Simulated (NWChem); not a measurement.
```json
[
 {"": "A", "SMILES": "C=C(F)B(N)O", "formula": "C2H5BFNO", "geometry optimised at": "PBE0/def2-SVP"},
 {"": "B", "SMILES": "[OH][Ge]([OH])([F])[F]", "formula": "GeH2O2F2", "geometry optimised at": "B3LYP/6-31G* (spherical d)"},
 {"": "C", "SMILES": "[Cl][Al]([CH3])[O]C", "formula": "C2H6AlClO", "geometry optimised at": "PBE-D3(BJ)/def2-SVP"},
 {"": "D", "SMILES": "C=C=CBr", "formula": "C3H3Br", "geometry optimised at": "PBE-D3(BJ)/def2-SVP"}
]
```

Task: Rank by dipole moment, lowest first, as NWChem gives it at MN15/6-31G*. Flexible species stand in one conformer each, which need not be the lowest.

Result: B (0.34 D), C (1.39 D), D (1.88 D), A (2.95 D)
